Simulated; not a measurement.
# LiRu2: one candidate structure

Aim: relax LiRu2 from this start, fluorite type (Fm-3m, No. 225), and see where it ends.

Computed with an electronic-structure code (DFT PBE, scalar-relativistic, plane waves, PAW, unless a step's input says otherwise).

**1. The system as given**

The structure is cubic, space group Fm-3m (No. 225). The conventional cell has a = 5.302 Å, b = 5.302 Å, c = 5.302 Å, α = 90.00°, β = 90.00°, γ = 90.00°. Li (site symmetry m-3m) has 8 Ru at 2.30 Å as nearest neighbours. Ru (site symmetry -43m) has 4 Li at 2.30 Å as nearest neighbours.

Structure file:

```cif
data_structure
_symmetry_space_group_name_H-M 'P 1'
_symmetry_Int_Tables_number 1
_cell_length_a 3.7487
_cell_length_b 3.7487
_cell_length_c 3.7487
_cell_angle_alpha 60.000
_cell_angle_beta 60.000
_cell_angle_gamma 60.000
_cell_volume 37.25
loop_
_atom_site_label
_atom_site_type_symbol
_atom_site_fract_x
_atom_site_fract_y
_atom_site_fract_z
_atom_site_occupancy
Li1 Li 0.00000 0.00000 0.00000 1
Ru1 Ru 0.25000 0.25000 0.25000 1
Ru2 Ru 0.75000 0.75000 0.75000 1
```

This is candidate A: fluorite type (Fm-3m, No. 225).

**2. Quick check of gap, pressure and forces (candidate A)**

input.yaml

```yaml
crystal:
  lattice:
    - [0.0, 2.6507607109, 2.6507607109]
    - [2.6507607109, 0.0, 2.6507607109]
    - [2.6507607109, 2.6507607109, 0.0]
  atoms:
    - { symbol: Li, position: [0.0, 0.0, 0.0] }
    - { symbol: Ru, position: [0.25, 0.25, 0.25] }
    - { symbol: Ru, position: [0.75, 0.75, 0.75] }
basis:
  ecutwfc: 420
kpoints:
  mp_grid: { grid: [6, 6, 6] }
hamiltonian:
  xc: pbe
scf:
  occupations: { method: gaussian, width: 0.1 }
  lower_state_search: "off"
output:
  forces: true
  stress: true
  eigenvalues: true
```

The run is started by

```console
$ dft run input.yaml --threads 1 --pin off --max-ram 2560MiB --backend cpu --events-out ev --progress --plain --runs-dir out
```

The log of the run, shortened:

```text
[...]
SCF converged after 6 iterations
Free energy (F): -11958.697241 eV
[...]
E sigma→0 (E₀):  -11958.681726 eV
Entropy (-TS):   -0.031030 eV (-10.343 meV/atom)
Fermi energy:    17.634845 eV
[...]
--- Forces (eV/Å), atoms counted from 1 ---
  atom   1  Li    -0.00000000    -0.00000000    -0.00000000
  atom   2  Ru    -0.00000000     0.00000000     0.00000000
  atom   3  Ru    -0.00000000     0.00000000     0.00000000
[...]
--- Stress (GPa, compression-positive) ---
       15.672010      -0.000000       0.000000
       -0.000000      15.672010      -0.000000
       -0.000000      -0.000000      15.672010
  P = ⅓ Tr σ = 15.6720 GPa (156.720 kbar)
--- Band table (eV; the first three rows and the last of 16) ---
  k-point 0: bands = ["-54.7883", "-54.5813", "-26.8918", "-24.9609", "-24.9609", "-24.9609", "-24.4697", "-24.4697", "-24.4697", "11.4363", "13.1873", "13.1873", "13.1873", "13.1930", "13.1930", "18.8225", "18.8225", "18.8225", "20.5799", "20.5799", "27.7212", "27.7212"]
[...]
```

Run time: 0.55 s. Hardware: 1 thread of Intel Xeon 6975P-C (Granite Rapids), shared host; peak memory 0.32 GiB.

From the probe: pressure 15.7 GPa, largest force 0.00 eV/Å, gap on this mesh none (metal). With stress or forces this large, a rough relaxation on a coarse mesh goes ahead of the careful one.

**3. Rough relaxation on the coarse mesh (candidate A)**

input.yaml: that of step 2 with these lines changed.

```diff
@@ -22 +22,6 @@
   eigenvalues: true
+relax:
+  adjacent_minimum: "off"
+  f_tol: 0.04
+  max_steps: 70
+  cell: { stress_tol: 0.4 }
```

The run is started by

```console
$ dft run input.yaml --threads 1 --pin off --max-ram 2560MiB --backend cpu --events-out ev --progress --plain --runs-dir out
```

The log of the run:

```text
Warning: RAYON_NUM_THREADS=1 ignored (pool sized by the plan → 1); use --threads N
Engine: dft, x86_64-unknown-linux-gnu
Pseudopotentials: kind: paw
Pseudopotential: Li, paw, valence charge 3, recommended cutoff 420 eV (normal), Li.paw
Pseudopotential: Ru, paw, valence charge 16, recommended cutoff 420 eV (normal), Ru.paw
Functional definition: PBE
  parameter kappa = 0.804
  parameter beta = 0.06672455060314922
  exchange = pbe_x(kappa = kappa, mu = beta*pi^2/3)
  correlation = pbe_c(beta = beta)
Crystal: 3 atoms, lattice volume = 37.251 Å³
Basis set: ecut = 420 eV, 725 PW (Γ), exchange–correlation on 54×54×54 points (8 copies of the dense FFT grid, shifted against one another)
Bands: 22, of which v1, the nominal top of the filled ones, is band 18 counted from 1 (17 counted from 0)
Symmetry: 48 space group operations
Space group: Fm-3m (ITA 225), of the structure as read, at distance tolerance 3.3e-5 Å
k-points: 16 of 216
Non-local potential: Li, projectors of the file, l = 0: 3, l = 1: 2, l = 2: 1
Non-local potential: Ru, projectors of the file, l = 0: 3, l = 1: 2, l = 2: 2, l = 3: 1
PAW form: soft (Blöchl's): semilocal exchange-correlation on the pseudo side does not see the compensation charge
PAW one-centre angular grid: Li, 110 points (default); XC on 64 Gauss nodes
PAW one-centre angular grid: Ru, 590 points (default); XC on 64 Gauss nodes
Initial density: superposition of atomic densities (neutral atoms: chi_scale 0, normalization atom), corrected by the library's trained network
Initial wavefunctions: pseudopotential atomic-orbital guess
Functional: x = pbe(κ = 0.804, μ = 0.2195149727645171), c = pbe(β = 0.06672455060314922)
SCF iter   1: F=—  HF=-11958.696710 eV  |F-HF|=—  |Δ(HF+E_count)|=         —  Δρ=5.31e-3  dr2=3.52e-3  ethr=1.77e-3  ⟨swp⟩=4.8  Hψ=1352  notcnv=0
preconditioner: auto → Kerker (q_TF=auto, 2.700 Å⁻¹)  [metal: Δε(μ)=0.063 eV  Ē_g=5.284 eV  σ=0.100 eV  W_gap=0.32  n_scr=14 (ndim 8)  ℏωp=25.1 eV  f_vac=0.000  D(μ)=6.23/eV (n_scr^D=112)]
SCF iter   2: F=—  HF=-11958.697414 eV  |F-HF|=—  |Δ(HF+E_count)|=   7.04e-4  Δρ=2.96e-3  dr2=1.55e-3  ethr=1.01e-5  ⟨swp⟩=2.0  Hψ=723  notcnv=0
SCF iter   3: F=—  HF=-11958.697263 eV  |F-HF|=—  |Δ(HF+E_count)|=   1.52e-4  Δρ=4.29e-4  dr2=7.28e-5  ethr=4.43e-6  ⟨swp⟩=2.0  Hψ=405  notcnv=0
SCF iter   4: F=—  HF=-11958.697242 eV  |F-HF|=—  |Δ(HF+E_count)|=   2.12e-5  Δρ=1.28e-4  dr2=7.79e-6  ethr=2.08e-7  ⟨swp⟩=2.1  Hψ=451  notcnv=0
SCF iter   5: F=—  HF=-11958.697240 eV  |F-HF|=—  |Δ(HF+E_count)|=   1.23e-6  Δρ=3.52e-5  dr2=4.63e-7  ethr=2.23e-8  ⟨swp⟩=2.0  Hψ=543  notcnv=0
SCF iter   6: F=-11958.697241 eV  HF=-11958.697241 eV  |F-HF|=2.09e-10  |Δ(HF+E_count)|=   2.20e-7  Δρ=1.08e-5  dr2=4.39e-8  ethr=2.86e-10  ⟨swp⟩=5.8  Hψ=1401  notcnv=0
SCF 1 converged in 6 iterations: F = -11958.697241 eV  dr2 = 4.39e-8
relax step   1: F+E_penalty+E_count = -11958.69724068 eV  Δ(F+E_penalty+E_count) = +0.000e0 eV  max|allowed force component| = 9.637e-18 eV/Å  Δτ_max = 0.0000 Å  P = +15.672 GPa  Ω = 37.251 Å³  (6 SCF iters, dr2 threshold 1.00e-7 eV, accepted)
Crystal: 3 atoms, lattice volume = 40.439 Å³
Basis set: ecut = 420 eV, 749 PW (Γ), exchange–correlation on 54×54×54 points (8 copies of the dense FFT grid, shifted against one another)
Initial density: handed on by an earlier stage of this run
Initial wavefunctions: those handed on with the density
iter 1 solved again at ethr=5.35e-5 eV; its pass at ethr=3.10e-3 eV (dr2=1.87e-2 eV) is discarded
SCF iter   1: F=—  HF=-11958.857143 eV  |F-HF|=—  |Δ(HF+E_count)|=         —  Δρ=5.99e-3  dr2=1.88e-2  ethr=5.35e-5  ⟨swp⟩=2.0  Hψ=1786  notcnv=0
preconditioner: auto → Kerker (q_TF=auto, 2.663 Å⁻¹)  [metal: Δε(μ)=0.049 eV  Ē_g=4.804 eV  σ=0.100 eV  W_gap=0.26  n_scr=14 (ndim 8)  ℏωp=24.1 eV  f_vac=0.000  D(μ)=6.98/eV (n_scr^D=112)]
SCF iter   2: F=—  HF=-11958.853509 eV  |F-HF|=—  |Δ(HF+E_count)|=   3.63e-3  Δρ=3.39e-3  dr2=6.05e-3  ethr=5.35e-5  ⟨swp⟩=1.0  Hψ=352  notcnv=0
SCF iter   3: F=—  HF=-11958.852121 eV  |F-HF|=—  |Δ(HF+E_count)|=   1.39e-3  Δρ=7.09e-4  dr2=2.74e-4  ethr=1.73e-5  ⟨swp⟩=2.0  Hψ=472  notcnv=0
SCF iter   4: F=—  HF=-11958.852025 eV  |F-HF|=—  |Δ(HF+E_count)|=   9.57e-5  Δρ=2.29e-4  dr2=2.95e-5  ethr=7.83e-7  ⟨swp⟩=2.4  Hψ=559  notcnv=0
SCF iter   5: F=—  HF=-11958.852019 eV  |F-HF|=—  |Δ(HF+E_count)|=   5.82e-6  Δρ=1.04e-4  dr2=5.30e-6  ethr=8.42e-8  ⟨swp⟩=2.1  Hψ=487  notcnv=0
SCF iter   6: F=—  HF=-11958.852018 eV  |F-HF|=—  |Δ(HF+E_count)|=   9.90e-7  Δρ=2.60e-5  dr2=3.66e-7  ethr=1.51e-8  ⟨swp⟩=2.4  Hψ=558  notcnv=0
SCF iter   7: F=-11958.852018 eV  HF=-11958.852018 eV  |F-HF|=1.95e-9  |Δ(HF+E_count)|=   5.43e-8  Δρ=5.15e-6  dr2=1.13e-8  ethr=8.57e-10  ⟨swp⟩=4.1  Hψ=1112  notcnv=0
SCF 2 converged in 7 iterations: F = -11958.852018 eV  dr2 = 1.13e-8
relax step   2: F+E_penalty+E_count = -11958.85201824 eV  Δ(F+E_penalty+E_count) = -1.548e-1 eV  max|allowed force component| = 6.284e-17 eV/Å  Δτ_max = 0.0000 Å  P = +1.059 GPa  Ω = 40.439 Å³  energy of the carried Pulay correction = -1.028e-3 eV  (7 SCF iters, dr2 threshold 3.00e-7 eV, accepted)
Crystal: 3 atoms, lattice volume = 40.691 Å³
Basis set: ecut = 420 eV, 821 PW (Γ), exchange–correlation on 54×54×54 points (8 copies of the dense FFT grid, shifted against one another)
iter 1 solved again at ethr=3.04e-7 eV; its pass at ethr=3.10e-3 eV (dr2=1.06e-4 eV) is discarded
SCF iter   1: F=—  HF=-11958.852941 eV  |F-HF|=—  |Δ(HF+E_count)|=         —  Δρ=4.96e-4  dr2=1.31e-4  ethr=3.04e-7  ⟨swp⟩=2.0  Hψ=1715  notcnv=0
preconditioner: auto → Kerker (q_TF=auto, 2.661 Å⁻¹)  [metal: Δε(μ)=0.050 eV  Ē_g=4.768 eV  σ=0.100 eV  W_gap=0.26  n_scr=14 (ndim 8)  ℏωp=24.0 eV  f_vac=0.000  D(μ)=7.01/eV (n_scr^D=112)]
SCF iter   2: F=—  HF=-11958.852900 eV  |F-HF|=—  |Δ(HF+E_count)|=   4.06e-5  Δρ=2.68e-4  dr2=3.84e-5  ethr=3.04e-7  ⟨swp⟩=1.9  Hψ=438  notcnv=0
SCF iter   3: F=—  HF=-11958.852891 eV  |F-HF|=—  |Δ(HF+E_count)|=   9.20e-6  Δρ=5.73e-5  dr2=1.95e-6  ethr=1.10e-7  ⟨swp⟩=2.0  Hψ=474  notcnv=0
iter 4 did not close the SCF: its close was put off for the readings that it lacked (scf_convergence_deferred on its scf_iter line)
SCF iter   4: F=-11958.852890 eV  HF=-11958.852890 eV  |F-HF|=4.96e-8  |Δ(HF+E_count)|=   6.01e-7  Δρ=1.55e-5  dr2=1.32e-7  ethr=5.57e-9  ⟨swp⟩=2.2  Hψ=485  notcnv=0
iter 5 did not close the SCF: its close was put off for the readings that it lacked (scf_convergence_deferred on its scf_iter line)
SCF iter   5: F=-11958.852890 eV  HF=-11958.852890 eV  |F-HF|=5.40e-9  |Δ(HF+E_count)|=   2.30e-8  Δρ=4.54e-6  dr2=1.08e-8  ethr=3.76e-10  ⟨swp⟩=2.1  Hψ=545  notcnv=0
SCF iter   6: F=-11958.852890 eV  HF=-11958.852890 eV  |F-HF|=3.09e-11  |Δ(HF+E_count)|=   1.27e-9  Δρ=1.03e-6  dr2=5.39e-10  ethr=3.08e-11  ⟨swp⟩=1.6  Hψ=1014  notcnv=0
SCF 3 converged in 6 iterations: F = -11958.852890 eV  dr2 = 5.39e-10
relax step   3: F+E_penalty+E_count = -11958.85289022 eV  Δ(F+E_penalty+E_count) = -8.720e-4 eV  max|allowed force component| = 6.708e-17 eV/Å  Δτ_max = 0.0000 Å  P = +0.153 GPa  Ω = 40.691 Å³  energy of the carried Pulay correction = -1.106e-3 eV  (6 SCF iters, dr2 threshold 3.00e-7 eV, accepted)
Initial wavefunctions: pseudopotential atomic-orbital guess (no wavefunctions were taken with the density)
iter 1 solved again at ethr=1.47e-8 eV; its pass at ethr=3.10e-3 eV (dr2=5.15e-6 eV) is discarded
SCF iter   1: F=—  HF=-11958.853658 eV  |F-HF|=—  |Δ(HF+E_count)|=         —  Δρ=2.68e-4  dr2=1.77e-6  ethr=1.47e-8  ⟨swp⟩=3.5  Hψ=2475  notcnv=0
SCF iter   2: F=—  HF=-11958.853702 eV  |F-HF|=—  |Δ(HF+E_count)|=   4.39e-5  Δρ=1.38e-4  dr2=4.73e-7  ethr=5.06e-9  ⟨swp⟩=1.0  Hψ=352  notcnv=0
iter 3 did not close the SCF: its close was put off for the readings that it lacked (scf_convergence_deferred on its scf_iter line)
SCF iter   3: F=-11958.853723 eV  HF=-11958.853723 eV  |F-HF|=6.31e-10  |Δ(HF+E_count)|=   2.10e-5  Δρ=3.09e-6  dr2=1.21e-9  ethr=1.35e-9  ⟨swp⟩=3.0  Hψ=614  notcnv=0
iter 4 did not close the SCF: its close was put off for the readings that it lacked (scf_convergence_deferred on its scf_iter line)
SCF iter   4: F=-11958.853723 eV  HF=-11958.853723 eV  |F-HF|=1.06e-10  |Δ(HF+E_count)|=  7.40e-10  Δρ=6.25e-7  dr2=1.88e-10  ethr=3.44e-12  ⟨swp⟩=2.6  Hψ=622  notcnv=0
iter 5 did not close the SCF: its close was put off for the readings that it lacked (scf_convergence_deferred on its scf_iter line)
SCF iter   5: F=-11958.853723 eV  HF=-11958.853723 eV  |F-HF|=9.09e-12  |Δ(HF+E_count)|=  4.37e-11  Δρ=1.65e-7  dr2=9.36e-12  ethr=1.00e-12  ⟨swp⟩=2.4  Hψ=482  notcnv=0
SCF iter   6: F=-11958.853723 eV  HF=-11958.853723 eV  |F-HF|=3.64e-12  |Δ(HF+E_count)|=  1.09e-11  Δρ=4.65e-8  dr2=7.77e-13  ethr=1.00e-12  ⟨swp⟩=2.0  Hψ=848  notcnv=0
SCF 4 converged in 6 iterations: F = -11958.853723 eV  dr2 = 7.77e-13
relax step   4: F+E_penalty+E_count = -11958.85372304 eV  Δ(F+E_penalty+E_count) = -8.328e-4 eV  max|allowed force component| = 5.474e-17 eV/Å  Δτ_max = 0.0000 Å  P = +0.143 GPa  Ω = 40.691 Å³  stress off target by 1.43e-1 GPa  SCF on the basis re-selected at this cell (its energy is not comparable with the rows above)  (6 SCF iters)
basis re-selected at this cell: Δ(F+E_penalty+E_count) = -8.328e-4 eV, ΔP = -0.010 GPa vs the last step (what re-selecting the basis moved, of the pressure what is left beyond the Pulay correction that the steps carried, after the strain that the cell walked since its last selection, with what the two solves' SCF thresholds leave and, on support functions, any second-order correction that the steps lacked; it is no measure of the basis error at this ecutwfc). This SCF's stress stands 1.43e-1 GPa from its target on what of the cell is left free (relax.cell.stress_tol is 4.00e-1 GPa) and its largest allowed force component is 5.47e-17 eV/Å (relax.f_tol is 4.00e-2 eV/Å): within both
SCF converged after 6 iterations
Free energy (F): -11958.853723 eV
Harris-Foulkes:  -11958.853723 eV  (|F-HF|=3.64e-12)
Internal energy: -11958.818692 eV  (E = F + TS)
E sigma→0 (E₀):  -11958.836207 eV
Entropy (-TS):   -0.035031 eV (-11.677 meV/atom)
Fermi energy:    15.732041 eV
--- Per-component energies (eV) ---
  E_band       = -371.912769
  E_kinetic    = 1054.377183
  E_local      = -3361.175932  (includes V_loc(G=0)·N_el)
  E_nonlocal   = 658.882214
  E_hartree    = 1112.619733
  E_xc         = -389.928686
  E_vxc        = -489.579942  (∫ρ·V_xc dr)
  E_paw        = -6944.903358  (= ΣΔE_a)
  E_vpaw       = -459.655477  (= ΣTr[D̂ρ^β])
  E_aug_tail   = -0.000292  (compensation charges beyond the density's cutoff)
  E_ewald      = -4088.689554
  E_smearing   = -0.035031  (= −TS)
  E_closure    = 0.000000  (closes the sum)
  Σ components = -11958.853723   (vs F -11958.853723, Δ=0.00e0)
--- Forces (eV/Å), atoms counted from 1 ---
  atom   1  Li     0.00000000    -0.00000000     0.00000000
  atom   2  Ru     0.00000000     0.00000000     0.00000000
  atom   3  Ru    -0.00000000    -0.00000000    -0.00000000
  max |Σ_I F_I| component: 3.70e-17 eV/Å
--- Stress (GPa, compression-positive) ---
        0.142908      -0.000000      -0.000000
       -0.000000       0.142908      -0.000000
       -0.000000      -0.000000       0.142908
  P = ⅓ Tr σ = 0.1429 GPa (1.429 kbar)
--- Band table (eV; the first three rows and the last of 16) ---
  k-point 0: bands = ["-56.5689", "-56.4257", "-28.6186", "-26.6941", "-26.6941", "-26.6941", "-26.3234", "-26.3234", "-26.3234", "9.8827", "11.8137", "11.8137", "11.8361", "11.8361", "11.8361", "16.7572", "16.7572", "16.7572", "18.2914", "18.2914", "25.0916", "25.0916"]
  k-point 1: bands = ["-56.5591", "-56.4352", "-28.6276", "-26.6731", "-26.6707", "-26.6707", "-26.3498", "-26.3498", "-26.3433", "10.3103", "12.0157", "12.0157", "12.0492", "12.1882", "12.1882", "16.3825", "16.4719", "16.4719", "17.4865", "17.4865", "22.4638", "25.4174"]
  k-point 2: bands = ["-56.5326", "-56.4610", "-28.6464", "-26.6078", "-26.6059", "-26.6059", "-26.4207", "-26.4207", "-26.4057", "11.4595", "12.5668", "12.7026", "12.7026", "13.0424", "13.0424", "15.6563", "15.6563", "15.6825", "15.9189", "15.9189", "18.7824", "25.5270"]
  k-point 15: bands = ["-56.5081", "-56.4844", "-28.6743", "-26.7742", "-26.7199", "-26.6351", "-26.4006", "-26.2710", "-26.2507", "12.0342", "12.0391", "12.6450", "13.0496", "13.4438", "14.7822", "15.1477", "15.6135", "15.6328", "16.4768", "16.8860", "18.8602", "20.0346"]
--- Relaxed structure (3 steps of the walk, 3 accepted, 1 SCFs on fresh bases) ---
  F+E_penalty+E_count = -11958.85372304 eV   max|allowed force component| = 5.474e-17 eV/Å   (the final SCF, on the basis selected at the relaxed cell)
  cell:  # Å, volume = 40.6913 Å³
    - [3.261038101053177e-33, 2.7299666910133573, 2.729966691013358]
    - [2.7299666910133573, 4.280112507632295e-33, 2.729966691013358]
    - [2.7299666910133573, 2.7299666910133573, 2.4457785757898828e-33]
  atoms:
    - { symbol: Li, position: [-7.869462318099227e-34, 8.356987413021342e-34, 4.17612861064268e-34] }
    - { symbol: Ru, position: [0.25, 0.25, 0.25] }
    - { symbol: Ru, position: [0.7499999999999999, 0.7499999999999999, 0.7500000000000003] }
```

Run time: 2.2 s. Hardware: 1 thread of Intel Xeon 6975P-C (Granite Rapids), shared host; peak memory 0.34 GiB.

Relaxation path:

```
step  energy from step 1 (eV/cell)  largest force component (eV/Å)  pressure (GPa)  volume (Å³)
   1                        0.0000                          0.0000           15.67        37.25
   2                       -0.1548                          0.0000            1.06        40.44
   3                       -0.1556                          0.0000            0.15        40.69
   4                       -0.1565                          0.0000            0.14        40.69
```

Step 1 is the start. Step 4 repeats the geometry before it on a plane-wave basis chosen anew for that cell, so its energy need not be comparable with the rows above.

Lengths and angles in the start's conventional setting:

|  | before | after | change |
| --- | --- | --- | --- |
| a (Å) | 5.302 | 5.460 | +3.0 % |
| b (Å) | 5.302 | 5.460 | +3.0 % |
| c (Å) | 5.302 | 5.460 | +3.0 % |
| volume (Å³/atom) | 12.42 | 13.56 | +9.2 % |
| shortest distance (Å) | 2.296 | 2.364 | +3.0 % |
| space group (0.01 Å) | Fm-3m | Fm-3m | same |

Forces and stress were held to the start's 48 operations: a distortion of lower symmetry was not tested.

**4. Relaxing cell and atoms (candidate A)**

input.yaml

```yaml
crystal:
  lattice:
    - [0.0, 2.729966691, 2.729966691]
    - [2.729966691, 0.0, 2.729966691]
    - [2.729966691, 2.729966691, 0.0]
  atoms:
    - { symbol: Li, position: [0.0, 0.0, 0.0] }
    - { symbol: Ru, position: [0.25, 0.25, 0.25] }
    - { symbol: Ru, position: [0.75, 0.75, 0.75] }
basis:
  ecutwfc: 420
kpoints:
  mp_grid: { grid: [14, 14, 14] }
hamiltonian:
  xc: pbe
scf:
  occupations: { method: gaussian, width: 0.1 }
output:
  forces: true
  stress: true
  eigenvalues: true
relax:
  adjacent_minimum: "off"
  f_tol: 0.01
  max_steps: 80
  cell: { stress_tol: 0.05 }
```

The run is started by

```console
$ dft run input.yaml --threads 1 --pin off --max-ram 2560MiB --backend cpu --events-out ev --progress --plain --runs-dir out
```

The log of the run, shortened:

```text
Warning: RAYON_NUM_THREADS=1 ignored (pool sized by the plan → 1); use --threads N
[...]
Pseudopotentials: kind: paw
Pseudopotential: Li, paw, valence charge 3, recommended cutoff 420 eV (normal), Li.paw
Pseudopotential: Ru, paw, valence charge 16, recommended cutoff 420 eV (normal), Ru.paw
Functional definition: PBE
[...]
Crystal: 3 atoms, lattice volume = 40.691 Å³
[...]
  cell:  # Å, volume = 40.6482 Å³
    - [-3.821529024671693e-35, 2.7290011718614666, 2.7290011718614666]
    - [2.7290011718614666, -2.7069163924757825e-35, 2.7290011718614666]
    - [2.7290011718614666, 2.7290011718614666, -1.5923037602798727e-36]
  atoms:
    - { symbol: Li, position: [-9.277763362174865e-36, 8.940946870478748e-36, 1.506488308313542e-35] }
    - { symbol: Ru, position: [0.25, 0.25, 0.25] }
    - { symbol: Ru, position: [0.7500000000000001, 0.7500000000000001, 0.7500000000000001] }
```

Wall time 7.2 s (1 thread of Intel Xeon 6975P-C (Granite Rapids), shared host); peak memory 0.41 GiB.

Relaxation path:

```
step  energy from step 1 (eV/cell)  largest force component (eV/Å)  pressure (GPa)  volume (Å³)
   1                        0.0000                          0.0000           -0.14        40.69
   2                        0.0000                          0.0000            0.01        40.65
   3                        0.0000                          0.0000            0.01        40.65
```

Step 1 is the start. Step 3 repeats the geometry before it on a plane-wave basis chosen anew for that cell, so its energy need not be comparable with the rows above.

Lengths and angles in the start's conventional setting:

|  | before | after | change |
| --- | --- | --- | --- |
| a (Å) | 5.460 | 5.458 | 0.0 % |
| b (Å) | 5.460 | 5.458 | 0.0 % |
| c (Å) | 5.460 | 5.458 | 0.0 % |
| volume (Å³/atom) | 13.56 | 13.55 | -0.1 % |
| shortest distance (Å) | 2.364 | 2.363 | 0.0 % |
| space group (0.01 Å) | Fm-3m | Fm-3m | same |

The run keeps the 48 symmetry operations of the start, so it could not have lowered the symmetry.

**5. Reference for the rattle test (candidate A)**

input.yaml

```yaml
crystal:
  lattice:
    - [0.0, -2.7290011719, -2.7290011719]
    - [-2.7290011719, 0.0, -2.7290011719]
    - [2.7290011719, 2.7290011719, -5.4580023437]
  atoms:
    - { symbol: Li, position: [1.0, 1.0, 0.0] }
    - { symbol: Li, position: [0.5, 0.5, 0.5] }
    - { symbol: Ru, position: [0.625, 0.625, 0.125] }
    - { symbol: Ru, position: [0.125, 0.125, 0.625] }
    - { symbol: Ru, position: [0.875, 0.875, 0.375] }
    - { symbol: Ru, position: [0.375, 0.375, 0.875] }
basis:
  ecutwfc: 420
kpoints:
  mp_grid: { grid: [8, 8, 8] }
hamiltonian:
  xc: pbe
scf:
  occupations: { method: gaussian, width: 0.1 }
output:
  forces: true
  stress: true
  eigenvalues: true
```

The run is started by

```console
$ dft run input.yaml --threads 1 --pin off --max-ram 2560MiB --backend cpu --events-out ev --progress --plain --runs-dir out
```

The log of the run, shortened:

```text
[...]
SCF converged after 7 iterations
Free energy (F): -23917.816917 eV
[...]
E sigma→0 (E₀):  -23917.790228 eV
Entropy (-TS):   -0.053379 eV (-8.897 meV/atom)
Fermi energy:    15.758558 eV
[...]
--- Forces (eV/Å), atoms counted from 1 ---
  atom   1  Li     0.00000000    -0.00000000     0.00000000
  atom   2  Li     0.00000000     0.00000000     0.00000000
  atom   3  Ru     0.00524648     0.00524648    -0.00524648
  atom   4  Ru     0.00524648     0.00524648    -0.00524648
  atom   5  Ru    -0.00524648    -0.00524648     0.00524648
  atom   6  Ru    -0.00524648    -0.00524648     0.00524648
[...]
--- Stress (GPa, compression-positive) ---
       -0.029247      -0.093374       0.093374
       -0.093374      -0.029247       0.093374
        0.093374       0.093374      -0.029247
  P = ⅓ Tr σ = -0.0292 GPa (-0.292 kbar)
--- Band table (eV; the first three rows and the last of 65) ---
[...]
```

It took 4.6 s on 1 thread of Intel Xeon 6975P-C (Granite Rapids), shared host; peak memory 0.47 GiB.

The cell is 2 times the relaxed one, so that distortions of longer period can show.

[end of part 1 of 2]
